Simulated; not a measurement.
# Zr2AlN: a trial structure relaxed

Where does this trial cell of Zr2AlN go when cell and atoms are let free?

Computed with an electronic-structure code (DFT PBE, scalar-relativistic, plane waves, PAW, unless a step's input says otherwise).

### 1 Starting point

The structure is hexagonal, space group P6/mmm (No. 191). Conventional cell: a = 3.908 Å, b = 3.908 Å, c = 4.708 Å, α = 90.00°, β = 90.00°, γ = 120.00°. Zr (site symmetry -6m2) has 3 Zr at 2.26 Å and 3 Al at 2.26 Å as nearest neighbours. Around Al (site symmetry 6/mmm) lie 6 Zr at 2.26 Å and 2 N at 2.35 Å. N (site symmetry 6/mmm) has 2 Al at 2.35 Å as nearest neighbours.

Coordinates:

```xyz
4
Lattice="3.9076 0.0000 0.0000 -1.9538 3.3841 0.0000 0.0000 0.0000 4.7085" Properties=species:S:1:pos:R:3 pbc="T T T"
Zr    0.0000    2.2561    2.3542
Zr    1.9538    1.1280    2.3542
Al    0.0000    0.0000    2.3542
N     0.0000    0.0000    0.0000
```

A structure generator made this guess: random cell by space group and Wyckoff sites (P6/mmm, No. 191). Its size is a rough estimate.

### 2 The guess as it stands, on a coarse mesh

input.yaml

```yaml
crystal:
  lattice:
    - [3.90760028, 0.0, 0.0]
    - [-1.95380014, 3.38408111, 0.0]
    - [0.0, 0.0, 4.70847711]
  atoms:
    - { symbol: Zr, position: [0.33333333, 0.66666667, 0.5] }
    - { symbol: Zr, position: [0.66666667, 0.33333333, 0.5] }
    - { symbol: Al, position: [0.0, 0.0, 0.5] }
    - { symbol: "N", position: [0.0, 0.0, 0.0] }
basis:
  ecutwfc: 420
kpoints:
  mp_grid: { grid: [6, 6, 4] }
hamiltonian:
  xc: pbe
scf:
  occupations: { method: gaussian, width: 0.1 }
  lower_state_search: "off"
output:
  forces: true
  stress: true
  eigenvalues: true
```

Launch:

```
$ dft run input.yaml --threads 1 --pin off --max-ram 2560MiB --backend cpu --events-out ev --progress --plain --runs-dir out
```

The log of the run (excerpt; [...] marks lines left out):

```text
Warning: RAYON_NUM_THREADS=1 ignored (pool sized by the plan → 1); use --threads N
[...]
Pseudopotentials: kind: paw
Pseudopotential: Zr, paw, valence charge 12, recommended cutoff 420 eV (normal), Zr.paw
Pseudopotential: Al, paw, valence charge 3, recommended cutoff 420 eV (normal), Al.paw
Pseudopotential: N, paw, valence charge 5, recommended cutoff 420 eV (normal), N.paw
Functional definition: PBE
[...]
Crystal: 4 atoms, lattice volume = 62.263 Å³
Basis set: ecut = 420 eV, 1239 PW (Γ), exchange–correlation on 54×54×64 points (8 copies of the dense FFT grid, shifted against one another)
Bands: 20, of which v1, the nominal top of the filled ones, is band 16 counted from 1 (15 counted from 0)
Symmetry: 24 space group operations
Space group: P6/mmm (ITA 191), of the structure as read, at distance tolerance 4.0e-5 Å
k-points: 21 of 144
[...]
SCF iter   1: F=—  HF=-9273.983696 eV  |F-HF|=—  |Δ(HF+E_count)|=         —  Δρ=2.64e-2  dr2=4.14e-1  ethr=1.77e-3  ⟨swp⟩=5.5  Hψ=1984  notcnv=0
[...]
SCF iter   7: F=-9273.906237 eV  HF=-9273.906237 eV  |F-HF|=3.41e-9  |Δ(HF+E_count)|=   1.80e-7  Δρ=5.06e-6  dr2=2.88e-8  ethr=3.13e-10  ⟨swp⟩=6.2  Hψ=1948  notcnv=0
[...]
SCF converged after 7 iterations
Free energy (F): -9273.906237 eV
[...]
E sigma→0 (E₀):  -9273.892368 eV
Entropy (-TS):   -0.027737 eV (-6.934 meV/atom)
Fermi energy:    12.321406 eV
[...]
--- Forces (eV/Å), atoms counted from 1 ---
  atom   1  Zr    -0.00000000     0.00000000     0.00000000
  atom   2  Zr    -0.00000000    -0.00000000     0.00000000
  atom   3  Al    -0.00000000     0.00000000     0.00000000
  atom   4  N      0.00000000    -0.00000000     0.00000000
[...]
--- Stress (GPa, compression-positive) ---
      129.816535       0.000000       0.000000
        0.000000     129.816535       0.000000
        0.000000       0.000000     -33.133805
  P = ⅓ Tr σ = 75.4998 GPa (754.998 kbar)
--- Band table (eV; the first three rows and the last of 21) ---
  k-point 0: bands = ["-36.4527", "-34.0501", "-16.2387", "-16.2387", "-14.1219", "-12.3438", "-12.0787", "-12.0787", "-0.5823", "7.2428", "8.9699", "10.5481", "10.5481", "11.8611", "11.9437", "11.9437", "12.6866", "12.6866", "15.4484", "15.4484"]
[...]
```

Wall time 1.4 s (1 thread of Arm Neoverse V2, shared host); peak memory 0.32 GiB.

The probe gives pressure 75.5 GPa, largest force 0.00 eV/Å, gap on this mesh none (metal). A cheap, loose relaxation comes first.

### 3 A loose first relaxation

input.yaml: that of step 2 with these lines changed.

```diff
@@ -23 +23,6 @@
   eigenvalues: true
+relax:
+  adjacent_minimum: "off"
+  f_tol: 0.04
+  max_steps: 70
+  cell: { stress_tol: 0.4 }
```

Launch:

```
$ dft run input.yaml --threads 1 --pin off --max-ram 2560MiB --backend cpu --events-out ev --progress --plain --runs-dir out
```

The log of the run:

```text
Warning: RAYON_NUM_THREADS=1 ignored (pool sized by the plan → 1); use --threads N
Engine: dft, aarch64-unknown-linux-gnu
[... 5 set-up lines as earlier in the session ...]
  parameter kappa = 0.804
  parameter beta = 0.06672455060314922
  exchange = pbe_x(kappa = kappa, mu = beta*pi^2/3)
  correlation = pbe_c(beta = beta)
Crystal: 4 atoms, lattice volume = 62.263 Å³
Basis set: ecut = 420 eV, 1239 PW (Γ), exchange–correlation on 54×54×64 points (8 copies of the dense FFT grid, shifted against one another)
Bands: 20, of which v1, the nominal top of the filled ones, is band 16 counted from 1 (15 counted from 0)
[... 2 set-up lines as earlier in the session ...]
k-points: 21 of 144
Non-local potential: Zr, projectors of the file, l = 0: 3, l = 1: 2, l = 2: 2, l = 3: 2
Non-local potential: Al, projectors of the file, l = 0: 2, l = 1: 2, l = 2: 1
Non-local potential: N, projectors of the file, l = 0: 2, l = 1: 2, l = 2: 1
PAW form: soft (Blöchl's): semilocal exchange-correlation on the pseudo side does not see the compensation charge
PAW one-centre angular grid: Zr, 590 points (default); XC on 64 Gauss nodes
PAW one-centre angular grid: Al, 110 points (default); XC on 64 Gauss nodes
PAW one-centre angular grid: N, 110 points (default); XC on 64 Gauss nodes
Initial density: superposition of atomic densities (neutral atoms: chi_scale 0, normalization atom), corrected by the library's trained network
Initial wavefunctions: pseudopotential atomic-orbital guess
Functional: x = pbe(κ = 0.804, μ = 0.2195149727645171), c = pbe(β = 0.06672455060314922)
SCF iter   1: F=—  HF=-9273.983697 eV  |F-HF|=—  |Δ(HF+E_count)|=         —  Δρ=2.64e-2  dr2=4.14e-1  ethr=1.77e-3  ⟨swp⟩=5.5  Hψ=1984  notcnv=0
preconditioner: auto → Kerker (q_TF=auto, 2.442 Å⁻¹)  [metal: Δε(μ)=0.027 eV  Ē_g=5.811 eV  σ=0.100 eV  W_gap=0.15  n_scr=20 (ndim 8)  ℏωp=18.8 eV  f_vac=0.000  D(μ)=6.87/eV (n_scr^D=96)]
SCF iter   2: F=—  HF=-9273.930402 eV  |F-HF|=—  |Δ(HF+E_count)|=   5.33e-2  Δρ=1.54e-2  dr2=1.48e-1  ethr=1.29e-3  ⟨swp⟩=1.7  Hψ=607  notcnv=0
SCF iter   3: F=—  HF=-9273.905201 eV  |F-HF|=—  |Δ(HF+E_count)|=   2.52e-2  Δρ=2.14e-3  dr2=2.26e-3  ethr=4.62e-4  ⟨swp⟩=2.0  Hψ=651  notcnv=0
SCF iter   4: F=—  HF=-9273.906098 eV  |F-HF|=—  |Δ(HF+E_count)|=   8.97e-4  Δρ=6.26e-4  dr2=2.54e-4  ethr=7.06e-6  ⟨swp⟩=2.8  Hψ=738  notcnv=0
SCF iter   5: F=—  HF=-9273.906157 eV  |F-HF|=—  |Δ(HF+E_count)|=   5.94e-5  Δρ=2.31e-4  dr2=4.76e-5  ethr=7.95e-7  ⟨swp⟩=1.8  Hψ=445  notcnv=0
SCF iter   6: F=—  HF=-9273.906237 eV  |F-HF|=—  |Δ(HF+E_count)|=   7.93e-5  Δρ=2.35e-5  dr2=3.53e-7  ethr=1.49e-7  ⟨swp⟩=1.9  Hψ=468  notcnv=0
SCF iter   7: F=-9273.906237 eV  HF=-9273.906237 eV  |F-HF|=3.37e-9  |Δ(HF+E_count)|=   1.78e-7  Δρ=5.06e-6  dr2=2.88e-8  ethr=3.13e-10  ⟨swp⟩=6.2  Hψ=1946  notcnv=0
SCF 1 converged in 7 iterations: F = -9273.906237 eV  dr2 = 2.88e-8
relax step   1: F+E_penalty+E_count = -9273.90623679 eV  Δ(F+E_penalty+E_count) = +0.000e0 eV  max|allowed force component| = 2.961e-16 eV/Å  Δτ_max = 0.0000 Å  P = +75.500 GPa  Ω = 62.263 Å³  (7 SCF iters, dr2 threshold 1.00e-7 eV, accepted)
Crystal: 4 atoms, lattice volume = 67.282 Å³
Basis set: ecut = 420 eV, 1299 PW (Γ), exchange–correlation on 54×54×64 points (8 copies of the dense FFT grid, shifted against one another)
Initial density: handed on by an earlier stage of this run
Initial wavefunctions: those handed on with the density
SCF iter   1: F=—  HF=-9278.537495 eV  |F-HF|=—  |Δ(HF+E_count)|=         —  Δρ=4.33e-2  dr2=3.00e0  ethr=3.10e-3  ⟨swp⟩=6.4  Hψ=2002  notcnv=0
preconditioner: auto → Kerker (q_TF=auto, 2.410 Å⁻¹)  [metal: Δε(μ)=0.016 eV  Ē_g=5.727 eV  σ=0.100 eV  W_gap=0.09  n_scr=20 (ndim 8)  ℏωp=18.1 eV  f_vac=0.000  D(μ)=5.95/eV (n_scr^D=70)]
SCF iter   2: F=—  HF=-9278.282236 eV  |F-HF|=—  |Δ(HF+E_count)|=   2.55e-1  Δρ=1.92e-2  dr2=7.48e-1  ethr=3.10e-3  ⟨swp⟩=1.6  Hψ=615  notcnv=0
SCF iter   3: F=—  HF=-9278.172092 eV  |F-HF|=—  |Δ(HF+E_count)|=   1.10e-1  Δρ=4.39e-3  dr2=4.60e-2  ethr=2.34e-3  ⟨swp⟩=2.0  Hψ=537  notcnv=0
SCF iter   4: F=—  HF=-9278.159338 eV  |F-HF|=—  |Δ(HF+E_count)|=   1.28e-2  Δρ=1.49e-3  dr2=3.17e-3  ethr=1.44e-4  ⟨swp⟩=2.5  Hψ=717  notcnv=0
SCF iter   5: F=—  HF=-9278.159046 eV  |F-HF|=—  |Δ(HF+E_count)|=   2.93e-4  Δρ=5.01e-4  dr2=4.89e-4  ethr=9.90e-6  ⟨swp⟩=1.9  Hψ=536  notcnv=0
SCF iter   6: F=—  HF=-9278.159038 eV  |F-HF|=—  |Δ(HF+E_count)|=   7.59e-6  Δρ=1.45e-4  dr2=2.00e-5  ethr=1.53e-6  ⟨swp⟩=2.0  Hψ=570  notcnv=0
SCF iter   7: F=—  HF=-9278.159191 eV  |F-HF|=—  |Δ(HF+E_count)|=   1.52e-4  Δρ=2.95e-5  dr2=6.23e-7  ethr=6.24e-8  ⟨swp⟩=2.0  Hψ=576  notcnv=0
SCF iter   8: F=-9278.159191 eV  HF=-9278.159191 eV  |F-HF|=1.49e-8  |Δ(HF+E_count)|=   8.34e-7  Δρ=5.88e-6  dr2=2.12e-8  ethr=1.25e-9  ⟨swp⟩=5.8  Hψ=1870  notcnv=0
SCF 2 converged in 8 iterations: F = -9278.159191 eV  dr2 = 2.12e-8
relax step   2: F+E_penalty+E_count = -9278.15919138 eV  Δ(F+E_penalty+E_count) = -4.253e0 eV  max|allowed force component| = 2.498e-16 eV/Å  Δτ_max = 0.0000 Å  P = +45.380 GPa  Ω = 67.282 Å³  energy of the carried Pulay correction = -7.442e-3 eV  (8 SCF iters, dr2 threshold 4.00e-7 eV, accepted)
Crystal: 4 atoms, lattice volume = 71.230 Å³
Basis set: ecut = 420 eV, 1413 PW (Γ), exchange–correlation on 54×54×64 points (8 copies of the dense FFT grid, shifted against one another)
SCF iter   1: F=—  HF=-9281.374167 eV  |F-HF|=—  |Δ(HF+E_count)|=         —  Δρ=2.81e-2  dr2=1.27e0  ethr=3.10e-3  ⟨swp⟩=6.4  Hψ=2006  notcnv=0
preconditioner: auto → Kerker (q_TF=auto, 2.388 Å⁻¹)  [metal: Δε(μ)=0.047 eV  Ē_g=5.461 eV  σ=0.100 eV  W_gap=0.26  n_scr=20 (ndim 8)  ℏωp=17.6 eV  f_vac=0.000  D(μ)=3.43/eV (n_scr^D=28)]
SCF iter   2: F=—  HF=-9281.249409 eV  |F-HF|=—  |Δ(HF+E_count)|=   1.25e-1  Δρ=1.36e-2  dr2=3.67e-1  ethr=3.10e-3  ⟨swp⟩=1.0  Hψ=588  notcnv=0
SCF iter   3: F=—  HF=-9281.184134 eV  |F-HF|=—  |Δ(HF+E_count)|=   6.53e-2  Δρ=2.64e-3  dr2=1.57e-2  ethr=1.15e-3  ⟨swp⟩=2.0  Hψ=572  notcnv=0
SCF iter   4: F=—  HF=-9281.179320 eV  |F-HF|=—  |Δ(HF+E_count)|=   4.81e-3  Δρ=7.68e-4  dr2=1.26e-3  ethr=4.91e-5  ⟨swp⟩=2.1  Hψ=692  notcnv=0
SCF iter   5: F=—  HF=-9281.179016 eV  |F-HF|=—  |Δ(HF+E_count)|=   3.03e-4  Δρ=2.43e-4  dr2=7.68e-5  ethr=3.92e-6  ⟨swp⟩=2.0  Hψ=574  notcnv=0
SCF iter   6: F=—  HF=-9281.179120 eV  |F-HF|=—  |Δ(HF+E_count)|=   1.03e-4  Δρ=5.35e-5  dr2=2.84e-6  ethr=2.40e-7  ⟨swp⟩=2.0  Hψ=585  notcnv=0
SCF iter   7: F=-9281.179122 eV  HF=-9281.179122 eV  |F-HF|=7.18e-8  |Δ(HF+E_count)|=   2.39e-6  Δρ=1.12e-5  dr2=9.33e-8  ethr=1.25e-9  ⟨swp⟩=6.6  Hψ=1946  notcnv=0
SCF 3 converged in 7 iterations: F = -9281.179122 eV  dr2 = 9.33e-8
relax step   3: F+E_penalty+E_count = -9281.17912206 eV  Δ(F+E_penalty+E_count) = -3.020e0 eV  max|allowed force component| = 1.480e-16 eV/Å  Δτ_max = 0.0000 Å  P = +25.158 GPa  Ω = 71.230 Å³  energy of the carried Pulay correction = -1.326e-2 eV  (7 SCF iters, dr2 threshold 4.00e-7 eV, accepted)
[... from here on, the SCF cycles and remarks between the steps are left out ...]
relax step   4: F+E_penalty+E_count = -9283.11971183 eV  Δ(F+E_penalty+E_count) = -1.941e0 eV  max|allowed force component| = 7.401e-17 eV/Å  Δτ_max = 0.0000 Å  P = +14.080 GPa  Ω = 73.167 Å³  energy of the carried Pulay correction = -1.650e-2 eV  (7 SCF iters, dr2 threshold 4.00e-7 eV, accepted)
relax step   5: F+E_penalty+E_count = -9284.31452789 eV  Δ(F+E_penalty+E_count) = -1.195e0 eV  max|allowed force component| = 1.480e-16 eV/Å  Δτ_max = 0.0000 Å  P = +8.441 GPa  Ω = 73.526 Å³  energy of the carried Pulay correction = -1.772e-2 eV  (6 SCF iters, dr2 threshold 4.00e-7 eV, accepted)
relax step   6: F+E_penalty+E_count = -9285.10745266 eV  Δ(F+E_penalty+E_count) = -7.929e-1 eV  max|allowed force component| = 3.701e-17 eV/Å  Δτ_max = 0.0000 Å  P = +6.237 GPa  Ω = 72.809 Å³  energy of the carried Pulay correction = -1.758e-2 eV  (6 SCF iters, dr2 threshold 4.00e-7 eV, accepted)
relax step   7: F+E_penalty+E_count = -9285.42639328 eV  Δ(F+E_penalty+E_count) = -3.189e-1 eV  max|allowed force component| = 7.401e-17 eV/Å  Δτ_max = 0.0000 Å  P = -3.188 GPa  Ω = 78.725 Å³  energy of the carried Pulay correction = -2.499e-2 eV  (6 SCF iters, dr2 threshold 4.00e-7 eV, accepted)
relax step   8: F+E_penalty+E_count = -9285.61629716 eV  Δ(F+E_penalty+E_count) = -1.899e-1 eV  max|allowed force component| = 1.457e-16 eV/Å  Δτ_max = 0.0000 Å  P = +1.788 GPa  Ω = 74.754 Å³  energy of the carried Pulay correction = -2.093e-2 eV  (6 SCF iters, dr2 threshold 4.00e-7 eV, accepted)
relax step   9: F+E_penalty+E_count = -9285.62142686 eV  Δ(F+E_penalty+E_count) = -5.130e-3 eV  max|allowed force component| = 3.701e-17 eV/Å  Δτ_max = 0.0000 Å  P = -0.006 GPa  Ω = 75.911 Å³  energy of the carried Pulay correction = -2.230e-2 eV  (6 SCF iters, dr2 threshold 4.00e-7 eV, accepted)
relax step  10: F+E_penalty+E_count = -9285.96063483 eV  Δ(F+E_penalty+E_count) = -3.392e-1 eV  max|allowed force component| = 3.701e-17 eV/Å  Δτ_max = 0.0000 Å  P = +3.651 GPa  Ω = 75.911 Å³  stress off target by 5.43e0 GPa  SCF on the basis re-selected at this cell (its energy is not comparable with the rows above)  (6 SCF iters)
relax step  11: F+E_penalty+E_count = -9286.01981665 eV  Δ(F+E_penalty+E_count) = -5.918e-2 eV  max|allowed force component| = 3.932e-17 eV/Å  Δτ_max = 0.0000 Å  P = +0.507 GPa  Ω = 78.976 Å³  energy of the carried Pulay correction = -2.923e-3 eV  (6 SCF iters, dr2 threshold 4.00e-7 eV, accepted)
relax step  12: F+E_penalty+E_count = -9286.02073222 eV  Δ(F+E_penalty+E_count) = -9.156e-4 eV  max|allowed force component| = 2.313e-17 eV/Å  Δτ_max = 0.0000 Å  P = -0.084 GPa  Ω = 79.654 Å³  energy of the carried Pulay correction = -3.691e-3 eV  (6 SCF iters, dr2 threshold 4.00e-7 eV, accepted)
iter 1 solved again at ethr=1.67e-7 eV; its pass at ethr=3.10e-3 eV (dr2=5.35e-5 eV) is discarded
SCF iter   1: F=—  HF=-9286.024420 eV  |F-HF|=—  |Δ(HF+E_count)|=         —  Δρ=1.69e-4  dr2=5.37e-6  ethr=1.67e-7  ⟨swp⟩=3.0  Hψ=3036  notcnv=0
preconditioner: auto → Kerker (q_TF=auto, 2.344 Å⁻¹)  [metal: Δε(μ)=0.098 eV  Ē_g=4.957 eV  σ=0.100 eV  W_gap=0.49  n_scr=20 (ndim 8)  ℏωp=16.6 eV  f_vac=0.000  D(μ)=1.61/eV (n_scr^D=8)]
SCF iter   2: F=—  HF=-9286.024860 eV  |F-HF|=—  |Δ(HF+E_count)|=   4.40e-4  Δρ=8.39e-5  dr2=8.52e-7  ethr=1.68e-8  ⟨swp⟩=2.0  Hψ=548  notcnv=0
SCF iter   3: F=—  HF=-9286.024864 eV  |F-HF|=—  |Δ(HF+E_count)|=   4.15e-6  Δρ=1.25e-5  dr2=3.91e-8  ethr=2.66e-9  ⟨swp⟩=2.0  Hψ=576  notcnv=0
iter 4 did not close the SCF: its close was put off for the readings that it lacked (scf_convergence_deferred on its scf_iter line)
SCF iter   4: F=-9286.024864 eV  HF=-9286.024864 eV  |F-HF|=7.46e-10  |Δ(HF+E_count)|=   8.96e-8  Δρ=1.57e-6  dr2=7.49e-10  ethr=1.22e-10  ⟨swp⟩=2.0  Hψ=551  notcnv=0
iter 5 did not close the SCF: its close was put off for the readings that it lacked (scf_convergence_deferred on its scf_iter line)
SCF iter   5: F=-9286.024864 eV  HF=-9286.024864 eV  |F-HF|=5.46e-12  |Δ(HF+E_count)|=   1.04e-9  Δρ=3.22e-7  dr2=8.73e-11  ethr=2.34e-12  ⟨swp⟩=2.0  Hψ=535  notcnv=0
SCF iter   6: F=-9286.024864 eV  HF=-9286.024864 eV  |F-HF|=1.82e-12  |Δ(HF+E_count)|=  1.09e-11  Δρ=5.98e-8  dr2=4.42e-12  ethr=1.00e-12  ⟨swp⟩=2.0  Hψ=1219  notcnv=0
SCF 13 converged in 6 iterations: F = -9286.024864 eV  dr2 = 4.42e-12
relax step  13: F+E_penalty+E_count = -9286.02486434 eV  Δ(F+E_penalty+E_count) = -4.132e-3 eV  max|allowed force component| = 4.279e-17 eV/Å  Δτ_max = 0.0000 Å  P = -0.076 GPa  Ω = 79.654 Å³  stress off target by 8.76e-2 GPa  SCF on the basis re-selected at this cell (its energy is not comparable with the rows above)  (6 SCF iters)
basis re-selected at this cell: Δ(F+E_penalty+E_count) = -4.132e-3 eV, ΔP = +0.008 GPa vs the last step (what re-selecting the basis moved, of the pressure what is left beyond the Pulay correction that the steps carried, after the strain that the cell walked since its last selection, with what the two solves' SCF thresholds leave and, on support functions, any second-order correction that the steps lacked; it is no measure of the basis error at this ecutwfc). This SCF's stress stands 8.76e-2 GPa from its target on what of the cell is left free (relax.cell.stress_tol is 4.00e-1 GPa) and its largest allowed force component is 4.28e-17 eV/Å (relax.f_tol is 4.00e-2 eV/Å): within both
SCF converged after 6 iterations
Free energy (F): -9286.024864 eV
Harris-Foulkes:  -9286.024864 eV  (|F-HF|=1.82e-12)
Internal energy: -9286.016791 eV  (E = F + TS)
E sigma→0 (E₀):  -9286.020828 eV
Entropy (-TS):   -0.008073 eV (-2.018 meV/atom)
Fermi energy:    9.903190 eV
--- Per-component energies (eV) ---
  E_band       = -261.554033
  E_kinetic    = 815.149312
  E_local      = -1757.171147  (includes V_loc(G=0)·N_el)
  E_nonlocal   = 221.697283
  E_hartree    = 563.104209
  E_xc         = -420.108173
  E_vxc        = -483.091066  (∫ρ·V_xc dr)
  E_paw        = -6503.389760  (= ΣΔE_a)
  E_vpaw       = -184.346986  (= ΣTr[D̂ρ^β])
  E_aug_tail   = 0.000130  (compensation charges beyond the density's cutoff)
  E_ewald      = -2205.298645
  E_smearing   = -0.008073  (= −TS)
  E_closure    = 0.000000  (closes the sum)
  Σ components = -9286.024864   (vs F -9286.024864, Δ=0.00e0)
--- Forces (eV/Å), atoms counted from 1 ---
  atom   1  Zr    -0.00000000     0.00000000     0.00000000
  atom   2  Zr     0.00000000    -0.00000000     0.00000000
  atom   3  Al    -0.00000000     0.00000000     0.00000000
  atom   4  N      0.00000000     0.00000000     0.00000000
  max |Σ_I F_I| component: 1.39e-17 eV/Å
--- Stress (GPa, compression-positive) ---
       -0.069958       0.000000       0.000000
        0.000000      -0.069958       0.000000
        0.000000       0.000000      -0.087634
  P = ⅓ Tr σ = -0.0758 GPa (-0.758 kbar)
--- Band table (eV; the first three rows and the last of 21) ---
  k-point 0: bands = ["-38.9009", "-38.7146", "-17.1863", "-17.1863", "-16.9624", "-16.7922", "-16.4923", "-16.4923", "-4.7280", "5.5588", "5.9402", "5.9926", "5.9926", "8.4065", "10.4233", "10.6103", "10.6103", "11.2625", "11.2625", "11.4132"]
  k-point 1: bands = ["-38.8942", "-38.7085", "-17.1751", "-17.1751", "-17.0632", "-16.8773", "-16.4846", "-16.4846", "-4.4635", "3.7006", "6.4181", "6.4181", "7.5961", "9.4337", "9.8757", "9.8757", "10.1633", "10.1633", "11.1777", "11.1777"]
  k-point 2: bands = ["-38.8875", "-38.7025", "-17.1638", "-17.1638", "-17.1621", "-16.9612", "-16.4769", "-16.4769", "-4.1591", "2.6521", "7.1577", "7.1577", "8.7586", "8.8835", "8.8835", "9.2342", "9.2342", "10.6624", "11.1969", "11.1969"]
  k-point 20: bands = ["-38.7957", "-38.7957", "-17.2633", "-17.0617", "-17.0617", "-16.8246", "-16.8246", "-16.3704", "-4.1672", "3.0297", "6.6832", "6.6832", "8.8659", "8.9240", "8.9240", "9.2469", "10.6712", "10.6712", "11.1167", "11.1167"]
--- Relaxed structure (11 steps of the walk, 11 accepted, 2 SCFs on fresh bases) ---
  F+E_penalty+E_count = -9286.02486434 eV   max|allowed force component| = 4.279e-17 eV/Å   (the final SCF, on the basis selected at the relaxed cell)
  cell:  # Å, volume = 79.6537 Å³
    - [5.091974602221413, 0.0, 0.0]
    - [-2.5459873011107064, 4.409779360948905, 0.0]
    - [0.0, 0.0, 3.547338521565574]
  atoms:
    - { symbol: Zr, position: [0.3333333333333333, 0.6666666666666666, 0.5] }
    - { symbol: Zr, position: [0.6666666666666666, 0.3333333333333333, 0.5] }
    - { symbol: Al, position: [-1.4820692531435406e-35, -2.964138506287082e-35, 0.5] }
    - { symbol: N, position: [-6.118283078319174e-36, 8.299587817603829e-36, 0.0] }
```

Run time: 21 s. Hardware: 1 thread of Arm Neoverse V2, shared host; peak memory 0.35 GiB.

Step by step:

```
step  E - E(step 1) (eV/cell)  largest force component (eV/Å)  pressure (GPa)  volume (Å³)
   1                   0.0000                          0.0000           75.50        62.26
   2                  -4.2530                          0.0000           45.38        67.28
   3                  -7.2729                          0.0000           25.16        71.23
   4                  -9.2135                          0.0000           14.08        73.17
   5                 -10.4083                          0.0000            8.44        73.53
   6                 -11.2012                          0.0000            6.24        72.81
   7                 -11.5202                          0.0000           -3.19        78.72
   8                 -11.7101                          0.0000            1.79        74.75
   9                 -11.7152                          0.0000           -0.01        75.91
  10                 -12.0544                          0.0000            3.65        75.91
  11                 -12.1136                          0.0000            0.51        78.98
  12                 -12.1145                          0.0000           -0.08        79.65
  13                 -12.1186                          0.0000           -0.08        79.65
```

Step 1 is the start. Steps 10, 13 each repeat the geometry before them on a plane-wave basis chosen anew, so the energy can jump there without any move.

|  | before | after | change |
| --- | --- | --- | --- |
| a (Å) | 3.908 | 5.092 | +30.3 % |
| b (Å) | 3.908 | 5.092 | +30.3 % |
| c (Å) | 4.708 | 3.547 | -24.7 % |
| volume (Å³/atom) | 15.57 | 19.91 | +27.9 % |
| shortest distance (Å) | 2.256 | 1.774 | -21.4 % |
| space group (0.01 Å) | P6/mmm | P6/mmm | same |

The run keeps the 24 symmetry operations of the start, so it could not have lowered the symmetry.

(Continued in part 2 of 2.)
